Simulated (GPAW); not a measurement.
# TiSe (Pm-3m) in GPAW: notebook, part 2 of 2

GPAW 26.7.0. Earlier steps stand in the parts before.

## Step 3: Single point, PBEsol+U, collinear spin, ferromagnetic start

run.py

```python
from ase.dft.bandgap import bandgap
from ase.io import read, write
from ase.units import GPa
from gpaw import GPAW, PW, setup_paths

setup_paths.insert(0, '.')

atoms = read('TiSe.xyz')
atoms.set_initial_magnetic_moments([1.0, 0.0])

calc = GPAW(mode=PW(600),
            xc='PBEsol',
            kpts={'size': (6, 6, 6), 'gamma': True},
            occupations={'name': 'methfessel-paxton', 'order': 0, 'width': 0.05},
            setups={'Ti': ':d,8.0'},
            nbands=19,
            convergence={'density': 1e-05, 'energy': 1e-05},
            maxiter=150,
            txt='gpaw.txt')
atoms.calc = calc
energy = atoms.get_potential_energy()
forces = atoms.get_forces()
stress = atoms.get_stress()
calc.write('gs.gpw')
write('result.traj', atoms)
print(f'Energy: {energy:.6f} eV')
print('Forces (eV/A):')
print(forces.round(4))
print('Stress (GPa):', (stress / GPa).round(3))
print('Moments:', calc.get_magnetic_moments().round(3))
print('Fermi level:', round(calc.get_fermi_level(), 4), 'eV')
print(f'Gap: {bandgap(calc)[0]:.4f} eV, direct: {bandgap(calc, direct=True)[0]:.4f} eV')
```

TiSe.xyz

```xyz
2
Lattice="3.4034008100 0.0000000000 0.0000000000 0.0000000000 3.4034008100 0.0000000000 0.0000000000 0.0000000000 3.4034008100" Properties=species:S:1:pos:R:3 pbc="T T T"
Ti     0.0000000000      0.0000000000      0.0000000000
Se     1.7017004050      1.7017004050      1.7017004050
```

Potentials or basis: PAW data sets generated in the run's folder for this functional, pw.

Started as:

```bash
> gpaw-setup -f PBEsol Se Ti
> OMP_NUM_THREADS=1 python run.py
```

gpaw.txt:

```text
__  _  _
 | _ |_)|_||  |
 |__||  | ||/\| - 26.7.0

Input parameters:
  mode=PW(ecut=600.0),
  convergence={'density': 1e-05, 'energy': 1e-05},
  kpts=MonkhorstPack(size=(6, 6, 6), gamma=True),
  maxiter=150,
  nbands=19,
  occupations=Occupations(name='methfessel-paxton', order=0, width=0.05),
  setups={'Ti': ':d,8.0'},
  xc=XC(name='PBEsol')

Diagonalizing LCAO Hamiltonian
Converting LCAO to pw mode
   .-------.
  /|       |
 * |       |
 | |  Se   |
 | .-------.
 |/       /
 Ti------*

Atoms  # Å, Bohr magnetons
|   | symbol |        x |        y |        z |    initial magnetic moments |
|---|--------|----------|----------|----------|-----------------------------|
| 0 |     Ti | 0.000000 | 0.000000 | 0.000000 | ( 0.0000,  0.0000,  1.0000) |
| 1 |     Se | 1.701700 | 1.701700 | 1.701700 | ( 0.0000,  0.0000,  0.0000) |

Unit cell  # Å
| periodic |        x |        y |        z |  lengths |    angles |
|----------|----------|----------|----------|----------|-----------|
|      yes | 3.403401 | 0.000000 | 0.000000 | 3.403401 | 90.000000 |
|      yes | 0.000000 | 3.403401 | 0.000000 | 3.403401 | 90.000000 |
|      yes | 0.000000 | 0.000000 | 3.403401 | 3.403401 | 90.000000 |

Number of symmetries: 48
Symmetry operations  # r_c * U_cc + t_c -> r_c
|    | kind |            matrix            |
|----|------|------------------------------|
|  0 |  E   |  1, 0, 0,  0, 1, 0,  0, 0, 1 |
|  1 |  σ   |  1, 0, 0,  0, 1, 0,  0, 0,-1 |
|  2 |  σ   |  1, 0, 0,  0, 0, 1,  0, 1, 0 |
|  3 |  C4  |  1, 0, 0,  0, 0, 1,  0,-1, 0 |
|  4 |  C4  |  1, 0, 0,  0, 0,-1,  0, 1, 0 |
|  5 |  σ   |  1, 0, 0,  0, 0,-1,  0,-1, 0 |
|  6 |  σ   |  1, 0, 0,  0,-1, 0,  0, 0, 1 |
|  7 |  C2  |  1, 0, 0,  0,-1, 0,  0, 0,-1 |
|  8 |  σ   |  0, 1, 0,  1, 0, 0,  0, 0, 1 |
|  9 |  C2  |  0, 1, 0,  1, 0, 0,  0, 0,-1 |
| 10 |  C3  |  0, 1, 0,  0, 0, 1,  1, 0, 0 |
| 11 |  S6  |  0, 1, 0,  0, 0, 1, -1, 0, 0 |
| 12 |  S6  |  0, 1, 0,  0, 0,-1,  1, 0, 0 |
| 13 |  C3  |  0, 1, 0,  0, 0,-1, -1, 0, 0 |
| 14 |  C4  |  0, 1, 0, -1, 0, 0,  0, 0, 1 |
| 15 |  S4  |  0, 1, 0, -1, 0, 0,  0, 0,-1 |
| 16 |  C3  |  0, 0, 1,  1, 0, 0,  0, 1, 0 |
| 17 |  S6  |  0, 0, 1,  1, 0, 0,  0,-1, 0 |
| 18 |  σ   |  0, 0, 1,  0, 1, 0,  1, 0, 0 |
[... 145 lines left out ...]
  History deletion threshold: 6.0
  Fourier metric: weight=20.0, sigma=0.015

occupation numbers:
  Methfessel-Paxton:
    width: 0.0500  # eV
    order: 0

poisson solver:
  ecut: 4800.0  # eV

xc functional:
  name: PBEsol with 2 nearest neighbor stencil

convergence criteria:
- Maximum integral of absolute [dens]ity change: 1e-05 electrons / valence electron
- Maximum [total energy] change in last 3 cyles: 1e-05 eV / valence electron
- Maximum integral of absolute [eigenst]ate change: 4e-08 eV^2 / valence electron
maximum number of iterations: 150

SCF iterations
|iter     | |      energy | eigst |  dens |  magmom |
|---------|-|-------------|-------|-------|---------|
|iter:   1| |   -7.103936 | +0.23 |       |  +1.0015|
|iter:   2| |   -6.878556 | -2.29 | -0.97 |  +0.9954|
|iter:   3| |   -6.640092 | -1.20 | -1.04 |  +1.1421|
|iter:   4| |   -7.094996 | -2.70 | -1.28 |  +1.2504|
|iter:   5| |   -8.976370 | -1.88 | -1.22 |  +1.5430|
|iter:   6| |  -10.061199 | -1.80 | -1.26 |  +1.7707|
|iter:   7| |  -10.352408 | -1.81 | -1.54 |  +2.0542|
|iter:   8| |  -10.380725 | -2.56 | -1.93 |  +1.9799|
|iter:   9| |  -10.384731 | -4.17 | -2.18 |  +1.9836|
|iter:  10| |  -10.386618 | -3.90 | -2.56 |  +1.9980|
|iter:  11| |  -10.386674 | -5.68 | -3.35 |  +1.9957|
|iter:  12| |  -10.386674c| -7.22 | -3.70 |  +1.9962|
|iter:  13| |  -10.386677c| -6.98 | -4.03 |  +1.9971|
|iter:  14| |  -10.386677c| -8.11c| -4.92 |  +1.9972|
|iter:  15| |  -10.386677c| -8.62c| -5.31c|  +1.9972|

Converged in 15 steps
Energy contributions relative to reference atoms: (reference = -89256.079253)

Energy contributions:
  Kinetic:          30.375823
  Coulomb:         -23.159645
  Zero:             -0.360023
  External:          0.000000
  Xc:              -17.242726
  Entropy:          -0.000212
  Spinorbit:         0.000000
  ----------------------------
  Free energy:     -10.386783
  Extrapolated:    -10.386677

dipole moment: (-10.606259, -10.606259, -10.606259)  # |e|*Ang

Total magnetic moment: (0.000000, 0.000000, 1.997186)

Local magnetic moments
|        x |        y |         z |
|----------|----------|-----------|
| 0.000000 | 0.000000 |  1.659615 |  # Ti   0
| 0.000000 | 0.000000 | -0.016636 |  # Se   1

Fermi level: 8.484
Eigenvalues  # (at kpt = [0.000, 0.000, 0.000])
| band index |      eig [eV] | occ [0-1] |      eig [eV] | occ [0-1] |
|------------|---------------|-----------|---------------|-----------|
|          0 |       -48.592 |     1.000 |       -46.812 |     1.000 |
|          1 |       -25.014 |     1.000 |       -23.251 |     1.000 |
|          2 |       -25.014 |     1.000 |       -23.251 |     1.000 |
|          3 |       -25.014 |     1.000 |       -23.251 |     1.000 |
|          4 |        -6.036 |     1.000 |        -5.989 |     1.000 |
|          5 |         2.484 |     1.000 |         7.064 |     1.000 |
[... 9 lines left out ...]
|         15 |        14.396 |     0.000 |        19.113 |     0.000 |
|         16 |        22.411 |     0.000 |        22.932 |     0.000 |
|        ... |               |           |               |           |
|         18 |        22.411 |     0.000 |        22.932 |     0.000 |

Gap: 0.086 eV
Transition (v -> c):
  (s=0, k=16, n=9, [0.50, 0.50, 0.00]) -> (s=1, k=16, n=8, [0.50, 0.50, 0.00])
No difference between direct/indirect transitions

Forces  # eV/Ang
|        x |       y |       z |
|----------|---------|---------|
| -0.00000 | 0.00000 | 0.00000 |  # Ti   0
| -0.00000 | 0.00000 | 0.00000 |  # Se   1

Stress tensor  # eV/Ang^3
|         x |         y |         z |
|-----------|-----------|-----------|
| -0.033187 |  0.000000 |  0.000000 |
|  0.000000 | -0.033187 |  0.000000 |
|  0.000000 |  0.000000 | -0.033187 |

# Writing to gs.gpw (mode='')
```

stdout:

```text
Energy: -10.386677 eV
Forces (eV/A):
[[-0.  0.  0.]
 [-0.  0.  0.]]
Stress (GPa): [-5.317 -5.317 -5.317  0.     0.     0.   ]
Moments: [ 1.66  -0.017]
Fermi level: 8.4839 eV
Gap: 0.0861 eV, direct: 0.0861 eV
```

What came out:

```
Free energy            : -10.3868 eV
Pressure               : 5.3 GPa
Band gap on the k mesh : 0.09 eV, direct
Net moment             : 2.00 μB per cell
Site moments           : Ti +1.66; Se -0.02 μB
```

A k mesh can miss the band edges. The state reached can hang on the start; a lower one may exist.

## Step 4: Single point, PBEsol+U, collinear spin, random start

Edit run.py of step 3 so:

```diff
@@ -7,4 +7,4 @@
 
-atoms = read('TiSe.xyz')
-atoms.set_initial_magnetic_moments([1.0, 0.0])
+atoms = read('POSCAR')
+atoms.set_initial_magnetic_moments([1.13, 0.0])
 
@@ -14,3 +14,3 @@
             occupations={'name': 'methfessel-paxton', 'order': 0, 'width': 0.05},
-            setups={'Ti': ':d,8.0'},
+            setups={'Ti': ':d,4.0'},
             nbands=19,
```

POSCAR

```
TiSe
1.0
    3.4034008100      0.0000000000      0.0000000000
    0.0000000000      3.4034008100      0.0000000000
    0.0000000000      0.0000000000      3.4034008100
Ti Se
1 1
Direct
    0.0000000000      0.0000000000      0.0000000000
    0.5000000000      0.5000000000      0.5000000000
```

Potentials or basis: PAW data sets generated in the run's folder for this functional, pw.

Started as:

```bash
> gpaw-setup -f PBEsol Se Ti
> OMP_NUM_THREADS=1 python run.py
```

gpaw.txt:

```text
__  _  _
 | _ |_)|_||  |
 |__||  | ||/\| - 26.7.0

Input parameters:
  mode=PW(ecut=600.0),
  convergence={'density': 1e-05, 'energy': 1e-05},
  kpts=MonkhorstPack(size=(6, 6, 6), gamma=True),
  maxiter=150,
  nbands=19,
  occupations=Occupations(name='methfessel-paxton', order=0, width=0.05),
  setups={'Ti': ':d,4.0'},
  xc=XC(name='PBEsol')

Diagonalizing LCAO Hamiltonian
Converting LCAO to pw mode
   .-------.
  /|       |
 * |       |
 | |  Se   |
 | .-------.
 |/       /
 Ti------*

Atoms  # Å, Bohr magnetons
|   | symbol |        x |        y |        z |    initial magnetic moments |
|---|--------|----------|----------|----------|-----------------------------|
| 0 |     Ti | 0.000000 | 0.000000 | 0.000000 | ( 0.0000,  0.0000,  1.1300) |
| 1 |     Se | 1.701700 | 1.701700 | 1.701700 | ( 0.0000,  0.0000,  0.0000) |

[... 225 lines left out ...]
  ----------------------------
  Free energy:     -10.579231
  Extrapolated:    -10.578986

dipole moment: (-10.679687, -10.679687, -10.679687)  # |e|*Ang

Total magnetic moment: (0.000000, 0.000000, 1.986921)

Local magnetic moments
|        x |        y |         z |
|----------|----------|-----------|
| 0.000000 | 0.000000 |  1.526955 |  # Ti   0
| 0.000000 | 0.000000 | -0.030067 |  # Se   1

Fermi level: 8.299
Eigenvalues  # (at kpt = [0.000, 0.000, 0.000])
| band index |      eig [eV] | occ [0-1] |      eig [eV] | occ [0-1] |
|------------|---------------|-----------|---------------|-----------|
|          0 |       -48.974 |     1.000 |       -47.341 |     1.000 |
|          1 |       -25.362 |     1.000 |       -23.734 |     1.000 |
|          2 |       -25.362 |     1.000 |       -23.734 |     1.000 |
|          3 |       -25.362 |     1.000 |       -23.734 |     1.000 |
|          4 |        -6.183 |     1.000 |        -6.127 |     1.000 |
|          5 |         4.939 |     1.000 |         6.940 |     1.000 |
[... 9 lines left out ...]
|         15 |        15.057 |     0.000 |        17.704 |     0.000 |
|         16 |        22.265 |     0.000 |        22.867 |     0.000 |
|        ... |               |           |               |           |
|         18 |        22.265 |     0.000 |        22.867 |     0.000 |

No gap
No difference between direct/indirect transitions

Forces  # eV/Ang
|        x |        y |        z |
|----------|----------|----------|
|  0.00000 |  0.00000 |  0.00000 |  # Ti   0
| -0.00000 | -0.00000 | -0.00000 |  # Se   1

Stress tensor  # eV/Ang^3
|        x |        y |        z |
|----------|----------|----------|
| 0.003585 | 0.000000 | 0.000000 |
| 0.000000 | 0.003585 | 0.000000 |
| 0.000000 | 0.000000 | 0.003585 |

# Writing to gs.gpw (mode='')
```

What came out:

```
Free energy            : -10.5792 eV
Pressure               : -0.6 GPa
Band gap on the k mesh : none (metal or under the smearing width)
Net moment             : 1.99 μB per cell
Site moments           : Ti +1.53; Se -0.03 μB
```

The state reached can hang on the start; a lower one may exist.

## Step 5: Overview

| spin | U | fixed moment (μB) | gap on the mesh (eV) | pressure (GPa) | moment (μB) |
| --- | --- | --- | --- | --- | --- |
| collinear, ferromagnetic start | Ti d U = 8 eV | 4.0 | - | 15.4 | 4.00 |
| collinear, ferromagnetic start | Ti d U = 8 eV | - | 0.09 | 5.3 | 2.00 |
| collinear, random start | Ti d U = 4 eV | - | none | -0.6 | 1.99 |

Alike in all rows: task single point; level PBEsol+U; potentials or basis PAW data sets generated in the run's folder for this functional, pw; cell as given; k mesh 6 × 6 × 6; cutoff (eV) 600; smearing gaussian 0.05 eV.

Caveats: the total moment is fixed, so each spin has its own Fermi level (some runs).

Absolute energies hang on the potentials; compare differences alone.
